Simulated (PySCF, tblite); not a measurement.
**C₄H₅AlF₃NO: geometry, infrared bands and NMR shifts**

What infrared bands and NMR shifts should C₄H₅AlF₃NO (`O=C(CC#[N+][AlH3-])C(F)(F)F`) show?

The runs use tblite 0.8.0 and PySCF 2.14.0, with density-fitted response routines of our own; the level of theory stands in each step. All values are computed, except where a source is named. Atoms count from 0, in the outputs and in this text.

### Step 1. Starting geometry

15 atoms, charge 0, multiplicity 1; geometry from: force field or distance geometry start.

Bonds of the start (Å): O0–C1 1.20, C1–C2 1.49, C2–C3 1.45, C3–N4 1.17, N4–Al5 1.88, C1–C6 1.49, C6–F7 1.36, C6–F8 1.41, C6–F9 1.37, C2–H10 1.11, C2–H11 1.11, Al5–H12 1.60, Al5–H13 1.59, Al5–H14 1.61.

### Step 2. Geometry optimisation with GFN2-xTB

Job settings and geometry (Å):

```
{"job": {"kind": "relax", "xc": "GFN2-xTB", "basis": "xTB"}, "charge": 0, "multiplicity": 1}
O     -0.999300    -0.992300    -1.139100
C     -1.532000    -0.233500    -0.373700
C     -0.671200     0.632600     0.482300
C      0.711200     0.360700     0.130700
N      1.819700     0.105600    -0.125900
Al     3.598900    -0.309300    -0.554700
C     -3.009800    -0.112500    -0.185400
F     -3.650400    -0.977800    -1.021100
F     -3.214100    -0.488000     1.155400
F     -3.470900     1.164000    -0.375000
H     -0.883700     0.353200     1.533500
H     -0.935300     1.704500     0.373900
H      4.416200    -0.423700     0.821200
H      3.585800    -1.682600    -1.361600
H      4.230300     0.907100    -1.393900
```

Run with:

```sh
$ OMP_NUM_THREADS=1 python probes_run.py task.json out
```

The driver reads the jobs from task.json and runs them one after another.

Output:

```text
step      E/eV     max force
  0    -906.00233    2.987
  1    -906.19041    6.996
  2    -906.42696    2.465
  3    -906.54534    1.516
  4    -906.60231    0.711
  5    -906.63473    0.588
  6    -906.65424    0.280
  7    -906.66624    0.221
  8    -906.67788    0.239
  9    -906.68533    0.231
 10    -906.69325    0.223
 11    -906.70162    0.263
 12    -906.71040    0.201
 13    -906.71828    0.216
 14    -906.72536    0.218
 15    -906.73109    0.199
 16    -906.73445    0.141
 17    -906.73599    0.107
 18    -906.73692    0.086
 19    -906.73786    0.119
 20    -906.73896    0.125
 21    -906.74031    0.097
 22    -906.74200    0.100
 23    -906.74377    0.108
 24    -906.74507    0.077
 25    -906.74583    0.074
 26    -906.74634    0.053
 27    -906.74673    0.059
 28    -906.74703    0.048
 29    -906.74724    0.034
 30    -906.74740    0.036
 31    -906.74761    0.035
 32    -906.74786    0.051
 33    -906.74811    0.048
 34    -906.74831    0.034
 35    -906.74850    0.035
 36    -906.74870    0.034
 37    -906.74894    0.038
 38    -906.74921    0.040
 39    -906.74951    0.047
 40    -906.74985    0.065
 41    -906.75018    0.057
 42    -906.75042    0.034
 43    -906.75055    0.028
 44    -906.75063    0.027
 45    -906.75072    0.029
 46    -906.75080    0.026
 47    -906.75086    0.021
 48    -906.75091    0.016
 49    -906.75096    0.023
 50    -906.75101    0.022
 51    -906.75106    0.024
 52    -906.75109    0.015
 53    -906.75112    0.013
 54    -906.75114    0.014
 55    -906.75117    0.019
 56    -906.75120    0.018
 57    -906.75123    0.013
 58    -906.75126    0.014
 59    -906.75129    0.016
 60    -906.75132    0.021
 61    -906.75136    0.021
 62    -906.75142    0.020
 63    -906.75147    0.017
 64    -906.75150    0.019
 65    -906.75152    0.019
 66    -906.75156    0.019
 67    -906.75164    0.034
 68    -906.75180    0.053
 69    -906.75210    0.067
 70    -906.75250    0.078
 71    -906.75295    0.068
 72    -906.75343    0.057
 73    -906.75395    0.069
 74    -906.75473    0.129
 75    -906.75457    0.175
 76    -906.75624    0.115
 77    -906.75689    0.107
 78    -906.75843    0.088
 79    -906.75903    0.082
 80    -906.75998    0.068
 81    -906.76027    0.060
 82    -906.76074    0.062
 83    -906.76156    0.090
 84    -906.76270    0.105
 85    -906.76368    0.235
 86    -906.76426    0.115
 87    -906.76511    0.116
 88    -906.76584    0.090
 89    -906.76624    0.047
 90    -906.76642    0.029
 91    -906.76654    0.040
 92    -906.76664    0.043
 93    -906.76683    0.052
 94    -906.76705    0.059
 95    -906.76729    0.061
 96    -906.76751    0.045
 97    -906.76766    0.032
 98    -906.76776    0.020
 99    -906.76784    0.017
100    -906.76789    0.020
101    -906.76793    0.017
102    -906.76799    0.028
103    -906.76807    0.036
104    -906.76818    0.044
105    -906.76832    0.029
106    -906.76844    0.025
107    -906.76855    0.033
108    -906.76868    0.048
109    -906.76890    0.061
110    -906.76938    0.067
111    -906.77025    0.073
112    -906.77129    0.100
113    -906.77251    0.088
114    -906.77340    0.068
115    -906.77397    0.072
116    -906.77440    0.110
117    -906.77474    0.086
118    -906.77515    0.059
119    -906.77544    0.043
120    -906.77569    0.043
121    -906.77591    0.046
122    -906.77605    0.030
123    -906.77614    0.022
124    -906.77622    0.030
125    -906.77630    0.026
126    -906.77638    0.034
127    -906.77643    0.019
128    -906.77646    0.011
129    -906.77648    0.011
130    -906.77650    0.011
131    -906.77652    0.013
132    -906.77654    0.013
133    -906.77657    0.017
134    -906.77663    0.024
135    -906.77677    0.032
136    -906.77699    0.045
137    -906.77732    0.054
138    -906.77774    0.067
139    -906.77823    0.070
140    -906.77865    0.073
141    -906.77889    0.112
142    -906.77931    0.051
143    -906.77950    0.086
144    -906.77976    0.032
145    -906.77990    0.028
146    -906.77999    0.018
147    -906.78003    0.014
148    -906.78005    0.011
149    -906.78007    0.014
150    -906.78009    0.012
151    -906.78010    0.010
```

Along the way: (not every step is listed)

```csv
step,energy from step 0 (eV),largest force (eV/Å)
0,0.0000,2.9874
1,-0.1881,6.9963
2,-0.4246,2.4649
3,-0.5430,1.5163
4,-0.6000,0.7108
5,-0.6324,0.5877
6,-0.6519,0.2798
7,-0.6639,0.2206
8,-0.6755,0.2387
21,-0.7380,0.0969
34,-0.7460,0.0340
47,-0.7485,0.0212
60,-0.7490,0.0210
73,-0.7516,0.0695
86,-0.7619,0.1146
99,-0.7655,0.0171
112,-0.7690,0.0999
125,-0.7740,0.0261
138,-0.7754,0.0669
146,-0.7777,0.0181
147,-0.7777,0.0142
148,-0.7777,0.0110
149,-0.7777,0.0137
150,-0.7778,0.0123
151,-0.7778,0.0099
```

Distances of close pairs at the start and the end, largest changes first:

```
   bond  before (Å)  after (Å)  change (Å)
 N4–Al5       1.877      2.008      +0.132
  C1–C6       1.495      1.565      +0.070
  C6–F8       1.407      1.341      -0.066
Al5–H14       1.607      1.556      -0.051
  C6–F7       1.363      1.321      -0.042
  C1–C2       1.491      1.520      +0.029
  C6–F9       1.370      1.343      -0.028
Al5–H12       1.604      1.578      -0.026
```

The next job starts from the end point, and lists it.

### Step 3. Vibrational analysis with GFN2-xTB

Job settings and geometry (Å):

```
{"job": {"kind": "ir", "xc": "GFN2-xTB", "basis": "xTB"}, "charge": 0, "multiplicity": 1}
O     -1.260132    -0.820415    -1.607647
C     -1.507567    -0.242283    -0.601705
C     -0.549179     0.538087     0.283400
C      0.797568     0.525557    -0.206446
N      1.872941     0.527092    -0.600155
Al     3.692672    -0.302647    -0.416108
C     -2.956001    -0.193641    -0.011643
F     -3.824148    -0.866579    -0.746184
F     -2.973945    -0.695517     1.231722
F     -3.376375     1.078260     0.078967
H     -0.564296     0.102531     1.291256
H     -0.904990     1.573303     0.363440
H      3.639187    -0.205412     1.158262
H      3.257458    -1.661258    -1.066260
H      4.652392     0.650913    -1.184122
```

Output:

```text
mode    cm-1     km/mol
  1      12.4      2.94
  2      22.9      9.76
  3      38.3      4.23
  4      43.6      1.19
  5      76.7      6.17
  6     115.6      2.96
  7     168.1      7.22
  8     205.1      0.92
  9     262.5      0.45
 10     304.9     13.65
 11     324.1      1.77
 12     335.6      7.72
 13     373.7      6.02
 14     394.4     11.49
 15     436.7      5.11
 16     438.8      9.73
 17     519.4      6.81
 18     572.6      1.85
 19     653.2     64.88
 20     748.9    674.29
 21     763.4    381.91
 22     772.8    296.22
 23     794.9     10.12
 24     870.6     46.03
 25     955.3     71.90
 26    1022.4     52.34
 27    1052.9    251.52
 28    1086.6     13.70
 29    1102.5    151.23
 30    1162.0    226.22
 31    1249.5    105.34
 32    1340.1     63.93
 33    1634.5    291.95
 34    1681.8    234.41
 35    1734.3    314.06
 36    1830.1    327.60
 37    2365.0     76.88
 38    2917.2     14.27
 39    2935.6     16.52
```

The strongest bands and the atoms that carry them (share of the mass-weighted mode):

| cm⁻¹ | km/mol | atoms |
| --- | --- | --- |
| 749 | 674.3 | H12 37 %, H13 30 %, H14 23 % |
| 763 | 381.9 | H13 58 %, H12 25 % |
| 773 | 296.2 | H14 55 %, H12 36 % |
| 1053 | 251.5 | C6 69 %, F9 14 %, F8 12 % |
| 1634 | 291.9 | H12 96 % |
| 1682 | 234.4 | H13 96 % |
| 1734 | 314.1 | H14 96 % |
| 1830 | 327.6 | C1 60 %, O0 39 % |

### Step 4. Chemical shifts: PBE0/pcSseg-1

The job, as its differences from that of step 3:

```diff
@@ -1,2 +1,2 @@
-{"job": {"kind": "ir", "xc": "GFN2-xTB", "basis": "xTB"}, "charge": 0, "multiplicity": 1}
+{"job": {"kind": "nmr", "xc": "PBE0", "basis": "pcSseg-1"}, "charge": 0, "multiplicity": 1}
 O     -1.260132    -0.820415    -1.607647
```

With the program's defaults for keys left out, this is: GIAO PBE0/pcSseg-1 NMR shielding, non-relativistic, gas phase.

Output:

```text
coarse grid: 14480 points
cycle   1  E = -826.1530687669  dE =  1.629e+00  |g| = 1.243e+00  |ddm| = 3.626e+00
cycle   2  E = -825.1043351437  dE =  1.049e+00  |g| = 2.704e+00  |ddm| = 2.719e+00
cycle   3  E = -826.4399214059  dE = -1.336e+00  |g| = 2.967e-01  |ddm| = 2.099e+00
cycle   4  E = -826.4507104741  dE = -1.079e-02  |g| = 1.655e-01  |ddm| = 2.597e-01
cycle   5  E = -826.4553025853  dE = -4.592e-03  |g| = 5.047e-02  |ddm| = 1.112e-01
cycle   6  E = -826.4557856678  dE = -4.831e-04  |g| = 1.162e-02  |ddm| = 3.334e-02
cycle   7  E = -826.4558112992  dE = -2.563e-05  |g| = 3.115e-03  |ddm| = 8.149e-03
cycle   8  E = -826.4558131206  dE = -1.821e-06  |g| = 7.678e-04  |ddm| = 3.160e-03
final grid: 140600 points
cycle   9  E = -826.5409181381  dE = -2.689e-05  |g| = 1.152e-02  |ddm| = 2.663e-02
cycle  10  E = -826.5408441279  dE =  7.401e-05  |g| = 2.327e-02  |ddm| = 2.225e-02
cycle  11  E = -826.5409421538  dE = -9.803e-05  |g| = 1.824e-03  |ddm| = 1.585e-02
cycle  12  E = -826.5409427650  dE = -6.113e-07  |g| = 5.768e-04  |ddm| = 1.405e-03
cycle  13  E = -826.5409428135  dE = -4.848e-08  |g| = 2.823e-04  |ddm| = 4.498e-04
cycle  14  E = -826.5409428300  dE = -1.652e-08  |g| = 7.572e-05  |ddm| = 1.935e-04
cycle  15  E = -826.5409428309  dE = -8.774e-10  |g| = 1.410e-05  |ddm| = 4.621e-05
converged SCF energy = -826.5409428309

GIAO shielding tensors (ppm)
atom      isotropic    diamagn.    paramagn.     s11        s22        s33       span
  0 O     -340.756     399.222    -739.978   -934.178   -458.024    369.932   1304.110
  1 C        1.992     248.933    -246.941   -101.480     26.423     81.035    182.515
  2 C      159.316     255.760     -96.444    144.199    145.515    188.233     44.034
  3 C       60.337     266.925    -206.588    -48.087    -39.656    268.753    316.840
  4 N        4.387     337.148    -332.760   -162.519   -135.578    311.259    473.778
  5 Al     431.807     795.509    -363.703    415.518    435.347    444.554     29.035
  6 C       61.806     248.845    -187.039     46.260     57.359     81.799     35.539
  7 F      274.580     464.191    -189.611    199.654    283.522    340.564    140.910
  8 F      258.232     473.950    -215.719    175.716    253.076    345.904    170.188
  9 F      257.876     472.309    -214.434    174.471    252.463    346.692    172.221
 10 H       27.475      30.528      -3.053     22.225     28.709     31.492      9.266
 11 H       27.582      28.919      -1.337     22.142     28.630     31.974      9.832
 12 H       27.358      29.905      -2.548     24.091     27.415     30.566      6.475
 13 H       27.353      30.200      -2.847     24.135     27.220     30.703      6.568
 14 H       27.950      29.639      -1.689     25.039     26.360     32.452      7.412
```

Run time: 56 s. Hardware: 1 thread of Arm Neoverse V1, shared host; peak memory 0.9 GiB.

The references, computed at this level on geometries of the same kind, shield at (ppm): 1H TMS 31.72, 13C TMS 186.9, 19F CFCl3 170.9, 15N NH3 267.7, 17O H2O 336.1, 27Al AlH4- 490.0. Their shielding less the atom's gives the shift. The references are single molecules in the gas phase, so shifts against H2O, NH3 or PH3 are not on the usual liquid scales. Shifts against hydride references such as AlH4− lie on their own scale. Atoms listed in one row are averaged.

```csv
atoms,environment,σ (ppm),δ (ppm)
C1,ketone carbonyl carbon,2.0,184.9
C3,nitrilium-type carbon,60.3,126.6
C6,CF3 carbon,61.8,125.1
C2,sp3 CH2 α to a carbonyl,159.3,27.6
"H10, H11",hydrogen on an sp3 CH2 α to a carbonyl,27.53,4.19
"H12, H13, H14",hydrogen on an aluminium bonded to N,27.55,4.16
O0,ketone oxygen,-340.8,676.8
N4,donor nitrogen of a Lewis adduct,4.4,263.3
Al5,"aluminium bonded to N, 3 H",431.8,58.2
"F7, F8, F9",fluorine of a CF3 group,263.6,-92.6
```

The run also stored atomic charges by several schemes (e):

```
     atoms  Mulliken    IAO  Hirshfeld  ESP fit
        O0     -0.25  -0.30      -0.16    -0.36
        C1      0.14   0.36       0.17     0.47
        C2     -0.23  -0.37      -0.04    -0.36
        C3      0.37   0.26       0.19     0.48
        N4     -0.42  -0.14      -0.07    -0.34
       Al5      0.64   0.45       0.29     0.75
        C6      0.83   0.76       0.26     0.52
F7, F8, F9     -0.25  -0.26      -0.08    -0.18
```

Mayer bond orders: O0–C1 2.12, C1–C2 0.87, C2–C3 1.08, C3–N4 2.69, N4–Al5 0.35, C1–C6 0.90, C6–F7 1.06, C6–F8 0.98, C6–F9 0.98.

Orbitals, density, ELF and potential are computed afterwards from the orbital file.

Frontier orbitals at PBE0/pcSseg-1, with the share of their density that lies nearest to each atom:

```
orbital  energy (eV)                      lies on
   HOMO        -7.44  H12 55 %; H13 25 %; Al5 9 %
   LUMO        -2.95             C1 45 %; O0 34 %
```

ELF in a plane through or near 6 of the atoms.

Values, 10 rows by 14 columns:
```
0.00 0.00 0.00 0.00 0.00 0.00 0.00 0.00 0.00 0.00 0.00 0.00 0.00 0.00
0.00 0.00 0.00 0.00 0.00 0.00 0.00 0.00 0.00 0.00 0.00 0.00 0.00 0.00
0.00 0.00 0.00 0.02 0.01 0.00 0.00 0.03 0.04 0.00 0.00 0.00 0.00 0.00
0.00 0.00 0.05 0.27 0.08 0.18 0.32 0.40 0.58 0.04 0.51 0.11 0.00 0.00
0.00 0.06 0.72 0.18 0.20 0.69 0.20 0.23 0.46 0.13 0.69 0.26 0.00 0.00
0.00 0.24 0.98 0.31 0.10 0.72 0.60 0.42 0.39 0.92 0.39 0.06 0.00 0.00
0.00 0.02 0.52 0.22 0.41 0.22 0.16 0.21 0.74 0.27 0.71 0.76 0.00 0.00
0.00 0.00 0.03 0.61 0.93 0.02 0.00 0.80 0.72 0.12 0.77 0.30 0.00 0.00
0.00 0.00 0.00 0.08 0.32 0.00 0.00 0.12 0.42 0.07 0.01 0.00 0.00 0.00
0.00 0.00 0.00 0.00 0.00 0.00 0.00 0.00 0.00 0.00 0.00 0.00 0.00 0.00
```
The map spans 14.6 Å across and 8.6 Å up, centred on the molecule. Atoms in the plane (x, y in Å): O0 (1.1, -1.7), C1 (1.5, -0.6), C2 (0.6, 0.6), C3 (-0.8, 0.3), C6 (3.0, -0.2), F7 (3.8, -1.3).

log10 of the density (e/Å³) in the same plane.

Values, 10 rows by 14 columns:
```
-4.0 -4.0 -4.0 -4.0 -4.0 -4.0 -4.0 -4.0 -4.0 -4.0 -4.0 -4.0 -4.0 -4.0
-4.0 -4.0 -4.0 -3.8 -3.8 -4.0 -4.0 -3.6 -3.7 -4.0 -4.0 -4.0 -4.0 -4.0
-4.0 -4.0 -3.3 -2.7 -2.7 -3.0 -2.7 -2.2 -2.2 -3.1 -3.1 -4.0 -4.0 -4.0
-4.0 -3.2 -2.1 -1.5 -1.5 -1.4 -1.1 -0.5 -0.7 -1.5 -0.8 -1.9 -4.0 -4.0
-3.9 -2.5 -1.2 -0.8 -0.8  0.0  0.2  0.3 -0.2 -0.7  0.2 -1.3 -4.0 -4.0
-3.7 -2.3 -0.8  0.3 -0.5  0.2  0.0 -0.3  0.4  0.2  0.0 -1.3 -3.7 -4.0
-4.0 -2.7 -1.4 -0.8 -0.8 -1.1 -1.3 -0.8  0.5 -0.4  0.8 -0.4 -3.1 -4.0
-4.0 -3.4 -2.2 -1.4 -1.2 -2.1 -2.3 -0.5  0.7 -1.0 -0.2 -1.0 -3.7 -4.0
-4.0 -4.0 -3.3 -2.5 -2.3 -3.0 -3.6 -1.9 -1.3 -2.1 -2.6 -3.2 -4.0 -4.0
-4.0 -4.0 -4.0 -3.6 -3.5 -4.0 -4.0 -3.9 -3.3 -4.0 -4.0 -4.0 -4.0 -4.0
```
The map spans 14.6 Å across and 8.6 Å up, centred on the molecule. Atoms in the plane (x, y in Å): O0 (1.1, -1.7), C1 (1.5, -0.6), C2 (0.6, 0.6), C3 (-0.8, 0.3), C6 (3.0, -0.2), F7 (3.8, -1.3).

On the surface of density 0.002 e/bohr³ the electrostatic potential runs from -1.27 to 2.59 V.

### Step 5. Results

| quantity | value |
| --- | --- |
| strongest single infrared mode (GFN2-xTB) | 749 cm⁻¹, 674 km/mol |
| zero-point energy (GFN2-xTB) | 47.6 kcal/mol |
| 13C shifts against TMS (PBE0/pcSseg-1) | 184.9, 126.6, 125.1, 27.6 ppm |
| 1H shifts against TMS (PBE0/pcSseg-1, means over atoms taken as alike) | 4.19, 4.16 ppm |
| 17O shifts against H2O (PBE0/pcSseg-1) | 676.8 ppm |
| 15N shifts against NH3 (PBE0/pcSseg-1) | 263.3 ppm |
| 27Al shifts against AlH4- (PBE0/pcSseg-1) | 58.2 ppm |
| 19F shifts against CFCl3 (PBE0/pcSseg-1, means over atoms taken as alike) | -92.6 ppm |
| surface potential, least and greatest | -1.27 V and 2.59 V |

What this shows: Over 151 steps the energy fell by 0.778 eV; of the bonded pairs, N4–Al5 changed most, 1.877 to 2.008 Å. All 39 modes are real, so the xTB geometry is a minimum. The strongest single mode, at 749 cm⁻¹, is spread over several atoms, H12, H13, H14 among them. Unscaled tight-binding wavenumbers are off by several per cent, some by more. Its intensities can rank the bands wrongly. The most deshielded carbon is C1 (ketone carbonyl carbon), at 184.9 ppm: low-lying n→π* states of the double bond to the heteroatom give a large paramagnetic term (-247 ppm). At PBE0/pcSseg-1: The largest span, 1304 ppm, is at O0, where the paramagnetic term is -740 ppm. At PBE0/pcSseg-1, counted by nearest atom on the grid, the HOMO lies on H12 55 %; H13 25 %, the LUMO on C1 45 %; O0 34 %.
